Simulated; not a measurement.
# CuI: one candidate of a structure search

Where does this trial cell of CuI go when cell and atoms are let free?

Computed with an electronic-structure code (DFT PBE, scalar-relativistic, plane waves, PAW, unless a step's input says otherwise).

## (1) The starting structure

Symmetry: Cmmm, No. 65, orthorhombic system. The conventional cell has a = 8.901 Å, b = 9.224 Å, c = 14.000 Å, α = 90.00°, β = 90.00°, γ = 90.00°. Cu (site symmetry mmm) has 2 I at 4.45 Å as nearest neighbours. I (site symmetry mmm) is surrounded by 2 Cu at 4.45 Å.

Coordinates:

```
CELL_PARAMETERS angstrom
6.40929 0.00000 0.00000
-0.22831 6.40522 0.00000
0.00000 0.00000 14.00000
ATOMIC_POSITIONS crystal
Cu 0.50000 0.50000 0.50000
I 0.00000 0.00000 0.50000
```

Recipe of the guess: random sheet by layer group and Wyckoff sites. The dimensions are guesses.

Only a and b are periodic; c spans vacuum, so the box's volume, pressure and space group aren't properties of the sheet.

## (2) A first look at the guess

Input file input.yaml:

```yaml
crystal:
  lattice:
    - [6.409293, 0.0, 0.0]
    - [-0.228308, 6.405225, 0.0]
    - [0.0, 0.0, 14.0]
  atoms:
    - { symbol: Cu, position: [0.5, 0.5, 0.5], spin: 1.0 }
    - { symbol: I, position: [0.0, 0.0, 0.5] }
  periodic: [true, true, false]
basis:
  ecutwfc: 420
kpoints:
  mp_grid: { grid: [4, 4, 1] }
hamiltonian:
  xc: pbe
scf:
  occupations: { method: gaussian, width: 0.1 }
  lower_state_search: "off"
output:
  forces: true
  stress: true
  eigenvalues: true
  populations: true
magnetization:
  spin_polarized: true
```

Started as:

```console
> dft run input.yaml --threads 1 --pin off --max-ram 2560MiB --backend cpu --events-out ev --progress --plain --runs-dir out
```

The program printed, cut to the lines that bear on the results:

```text
[...]
SCF converged after 26 iterations
Magnetization: 0.0001 μB (18.0001 up, 17.9999 down)
Absolute magnetization: 0.0003 μB (∫|ρ↑−ρ↓|, with the PAW one-centre terms)
Spin contamination: 0.0000 ħ² per cell (⟨S²⟩ above its minimum at these occupations)
Per-site moments (μB) at R_I (Å): [(-5.549098392937861e-5, 1.8358739068385843), (0.0001649867272360433, 1.8358739068385843)]
Free energy (F): -14134.267527 eV
[...]
E sigma→0 (E₀):  -14134.261984 eV
Entropy (-TS):   -0.011087 eV (-5.543 meV/atom)
Fermi energy:    -5.791787 eV
[...]
--- Forces (eV/Å), atoms counted from 1 ---
  atom   1  Cu     0.00000000     0.00000000     0.00000000
  atom   2  I     -0.00000000     0.00000000     0.00000000
[...]
--- 2D stress c σ (N/m, compression-positive) ---
       -0.971178      -0.111211       0.000000
       -0.111211      -0.979106       0.000000
        0.000000       0.000000       0.000000
  P = ½ c Tr σ = -0.9751 N/m
--- Band table (eV; the first three rows and the last of 14) ---
  k-point 0 ↑: bands = ["-116.3548", "-73.8259", "-73.8040", "-73.8026", "-48.9423", "-48.9415", "-48.8599", "-48.8360", "-48.8152", "-16.1766", "-6.7366", "-6.7284", "-6.7269", "-6.7129", "-6.7106", "-6.1678", "-6.1009", "-5.9544", "-5.7604", "-1.3717 (-1.3717°)", "-0.4572", "-0.3912", "-0.3618"]
[...]
  ° read free of the cell's end (the report's vacuum.weakly_bound_levels)
--- Löwdin populations: 2 sites ---
  site symbol       q [e]    m [muB]
     0     Cu     18.5332    -0.0001
     1      I     17.4418     0.0002
  spilling = 0.000695 (of n_electrons = 36.000000)
```

It took 51 s on 1 thread of Arm Neoverse V2, shared host; peak memory 1.1 GiB.

Per atom:

| atom | Löwdin electrons |
| --- | --- |
| Cu1 | 18.53 |
| I2 | 17.44 |

Read-out: largest force 0.00 eV/Å, gap on this mesh 0.16 eV. A guess like this is first relaxed loosely on the coarse mesh.

(Part 1 of 3 ends here.)
